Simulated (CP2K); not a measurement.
# r2SCAN/TZV2P-MOLOPT-SCAN-GTH (core potential) run of AuF (SMILES [F][Au])

Aim: the energy change on altering one bond length of AuF at r2SCAN/TZV2P-MOLOPT-SCAN-GTH (core potential), from 2 runs. 

The calculation is run with CP2K 2026.2.

7 further runs of the same task are left out: 5 that didn't finish, 2 set aside as unsound or not needed.

**1. Starting point**

The species is AuF (2 atoms), meant as a singlet with charge 0. As SMILES, `[F][Au]`. The coordinates come from a PBE0-D4/def2-TZVP relaxation.

Bond lengths: F1–Au2 1.939 Å.

**2. A single-point energy at r2SCAN/TZV2P-MOLOPT-SCAN-GTH (core potential)**

run.inp

```
&GLOBAL
  PROJECT_NAME run
  RUN_TYPE ENERGY
  PRINT_LEVEL MEDIUM
&END GLOBAL
&FORCE_EVAL
  METHOD QS
  &DFT
    BASIS_SET_FILE_NAME BASIS_MOLOPT_UZH
    POTENTIAL_FILE_NAME POTENTIAL_UZH
    &QS
      METHOD GPW
      EPS_DEFAULT 1.0E-10
    &END QS
    &MGRID
      CUTOFF 550
      REL_CUTOFF 50
      NGRIDS 4
    &END MGRID
    &POISSON
      PERIODIC NONE
      POISSON_SOLVER MULTIPOLE
    &END POISSON
    &SCF
      SCF_GUESS ATOMIC
      EPS_SCF 1.0E-06
      MAX_SCF 50
      &OT
        MINIMIZER DIIS
        PRECONDITIONER FULL_ALL
      &END OT
      &OUTER_SCF
        EPS_SCF 1.0E-06
        MAX_SCF 10
      &END OUTER_SCF
    &END SCF
    &XC
      &XC_FUNCTIONAL
        &MGGA_X_R2SCAN
        &END MGGA_X_R2SCAN
        &MGGA_C_R2SCAN
        &END MGGA_C_R2SCAN
      &END XC_FUNCTIONAL
    &END XC
    &PRINT
      &MOMENTS
        PERIODIC F
        REFERENCE COM
        MAX_MOMENT 1
      &END MOMENTS
      &MO_CUBES
        NLUMO 1
        NHOMO -1
        WRITE_CUBE F
      &END MO_CUBES
      &HIRSHFELD OFF
      &END HIRSHFELD
    &END PRINT
  &END DFT
  &SUBSYS
    &CELL
      ABC 8.7 7.6 7.8
      PERIODIC NONE
    &END CELL
    &COORD
      UNIT bohr
      F      1.5868030    -0.6181294     0.7848033
      Au    -1.5312451     0.5045569    -0.7772444
    &END COORD
    &TOPOLOGY
      &CENTER_COORDINATES
      &END CENTER_COORDINATES
    &END TOPOLOGY
    &KIND F
      BASIS_SET TZV2P-MOLOPT-SCAN-GTH-q7
      POTENTIAL GTH-SCAN-q7
    &END KIND
    &KIND Au
      BASIS_SET TZV2P-MOLOPT-SCAN-GTH-q19
      POTENTIAL GTH-SCAN-q19
    &END KIND
  &END SUBSYS
&END FORCE_EVAL
```

Command:

```sh
$ OMP_NUM_THREADS=1 cp2k.psmp run.inp > run.out
```

Standard output, shortened:

```text
CP2K| version string:                                       CP2K version 2026.2
[...]
 GLOBAL| Method name                                                        CP2K
[...]
 GLOBAL| Run type                                                         ENERGY
[...]
 DFT| Spin restricted Kohn-Sham (RKS) calculation                            RKS
 DFT| Multiplicity                                                             1
[...]
 DFT| Charge                                                                   0
[...]
 FUNCTIONAL| MGGA_X_R2SCAN:
[...]
 FUNCTIONAL| MGGA_C_R2SCAN:
[...]
 QS| Method:                                                                 GPW
[...]
 QS| Density cutoff [a.u.]:                                                275.0
[...]
 QS| Relative density cutoff [a.u.]:                                        25.0
[...]
                             - Atoms:                                          2
[...]
                             - Spherical basis functions:                     71
[...]
 Number of electrons:                                                         26
[...]
     1 OT DIIS     0.15E+00    1.4     0.16432305      -158.1516592636 -1.58E+02
[...]
     3 OT DIIS     0.15E+00    1.6     0.00000097      -160.1501675739 -7.17E-09
  *** SCF run converged in     3 steps ***
[...]
  Overlap energy of the core charge distribution:               0.00000000021440
  Self energy of the core charge distribution:               -273.56416100430636
  Core Hamiltonian energy:                                     65.06265910784563
  Hartree energy:                                              65.77299736763105
  Exchange-correlation energy:                                -17.42166304531398
  Total energy:                                              -160.15016757392922
[...]
                     Mulliken Population Analysis
 #  Atom  Element  Kind  Atomic population                           Net charge
       1     F        1          7.416976                             -0.416976
       2     Au       2         18.583024                              0.416976
 # Total charge                             26.000000                  0.000000
[...]
  Dipole moment [Debye]
    X= -0.3153428E+01 Y=  0.1155790E+01 Z= -0.1595798E+01  Total=      3.7184043
[...]
 HOMO - LUMO gap [eV] :    2.469550
 ENERGY| Total FORCE_EVAL ( QS ) energy [hartree]           -160.150167573929224
[...]
```

Wall time 87 s (1 thread of Arm Neoverse V1, shared host); peak memory 0.73 GiB.

**3. The distorted shape**

molecule.xyz

```xyz
2

F      1.664688    -0.624146     0.828594
Au    -0.810300     0.267000    -0.411300
```

qs.inp

```
&global
   project_name qs
   run_type ENERGY
   print_level MEDIUM
&end

&force_eval
   method Quickstep
   &dft
      basis_set_file_name BASIS_MOLOPT_UZH
      potential_file_name POTENTIAL_UZH
      # Quickstep
      &qs
         method GPW
         eps_default 1.0E-10
      &end
      &mgrid
         cutoff 550
         rel_cutoff 50
         ngrids 4
      &end
      &poisson
         periodic NONE
         poisson_solver MULTIPOLE
      &end
      &scf
         scf_guess ATOMIC
         eps_scf 1.0E-06
         max_scf 40
         &ot
            minimizer DIIS
            preconditioner FULL_ALL
         &end
         &outer_scf
            eps_scf 1.0E-06
            max_scf 10
         &end
      &end
      # exchange and correlation
      &xc
         &xc_functional
            &mgga_x_r2scan
            &end
            &mgga_c_r2scan
            &end
         &end
      &end
      # extra output
      &print
         &moments
            periodic F
            reference COM
            max_moment 1
         &end
         &mo_cubes
            nlumo 1
            nhomo -1
            write_cube F
         &end
         &hirshfeld OFF
         &end
      &end
   &end
   # atoms, cell and kinds
   &subsys
      &cell
         abc 9.5 7.9 8.2
         periodic NONE
      &end
      &topology
         coord_file_name molecule.xyz
         coord_file_format XYZ
         &center_coordinates
         &end
      &end
      &kind F
         basis_set TZV2P-MOLOPT-SCAN-GTH-q7
         potential GTH-SCAN-q7
      &end
      &kind Au
         basis_set TZV2P-MOLOPT-SCAN-GTH-q19
         potential GTH-SCAN-q19
      &end
   &end
&end
```

Command:

```sh
$ OMP_NUM_THREADS=1 cp2k.psmp -i qs.inp -o qs.out
```

Standard output, shortened:

```text
CP2K| version string:                                       CP2K version 2026.2
[...]
 GLOBAL| Method name                                                        CP2K
[...]
 GLOBAL| Run type                                                         ENERGY
[...]
 DFT| Spin restricted Kohn-Sham (RKS) calculation                            RKS
 DFT| Multiplicity                                                             1
[...]
 DFT| Charge                                                                   0
[...]
 FUNCTIONAL| MGGA_X_R2SCAN:
[...]
 FUNCTIONAL| MGGA_C_R2SCAN:
[...]
 QS| Method:                                                                 GPW
[...]
 QS| Density cutoff [a.u.]:                                                275.0
[...]
 QS| Relative density cutoff [a.u.]:                                        25.0
[...]
                             - Atoms:                                          2
[...]
                             - Spherical basis functions:                     71
[...]
 Number of electrons:                                                         26
[...]
     1 OT DIIS     0.15E+00    1.7     0.16193112      -158.3523121279 -1.58E+02
[...]
     6 OT DIIS     0.15E+00    2.0     0.00000073      -160.0645041827  1.69E-08
  *** SCF run converged in     6 steps ***
[...]
  Overlap energy of the core charge distribution:               0.00000000000000
  Self energy of the core charge distribution:               -273.56416100430636
  Core Hamiltonian energy:                                     65.04206437330716
  Hartree energy:                                              65.82867232905117
  Exchange-correlation energy:                                -17.37107988076487
  Total energy:                                              -160.06450418271291
[...]
                     Mulliken Population Analysis
 #  Atom  Element  Kind  Atomic population                           Net charge
       1     F        1          7.449273                             -0.449273
       2     Au       2         18.550727                              0.449273
 # Total charge                             26.000000                  0.000000
[...]
  Dipole moment [Debye]
    X= -0.5292080E+01 Y=  0.1919791E+01 Z= -0.2668157E+01  Total=      6.2298291
[...]
 HOMO - LUMO gap [eV] :    0.558046
 ENERGY| Total FORCE_EVAL ( QS ) energy [hartree]           -160.064504182712909
[...]
```

It took 92 s on 1 thread of Arm Neoverse V1, shared host; peak memory 0.86 GiB.

**4. Outcome**

At r2SCAN/TZV2P-MOLOPT-SCAN-GTH (core potential):

| quantity | value |
| --- | --- |
| first shape: total energy | -160.15017 Eh |
| first shape: dipole moment | 3.72 D |
| first shape: HOMO energy | -7.34 eV |
| first shape: LUMO energy | -4.87 eV |
| first shape: HOMO–LUMO gap | 2.47 eV |
| distorted shape: total energy | -160.06450 Eh |
| distorted shape: dipole moment | 6.23 D |
| distorted shape: HOMO energy | -7.03 eV |
| distorted shape: LUMO energy | -6.48 eV |
| distorted shape: HOMO–LUMO gap | 0.56 eV |
| energy change with the F1–Au2 bond stretched from 1.939 to 2.908 Å | 2.331 eV |

What this shows: One bond (distorted shape) is far stretched, which a spin-restricted single reference describes badly; a broken-symmetry solution may lie lower. With the F1–Au2 bond stretched from 1.939 to 2.908 Å the energy rises by 2.33 eV (225 kJ/mol). The first shape isn't relaxed at this level, so the change isn't measured from a minimum. A restricted reference can't describe the breaking bond well at this length.
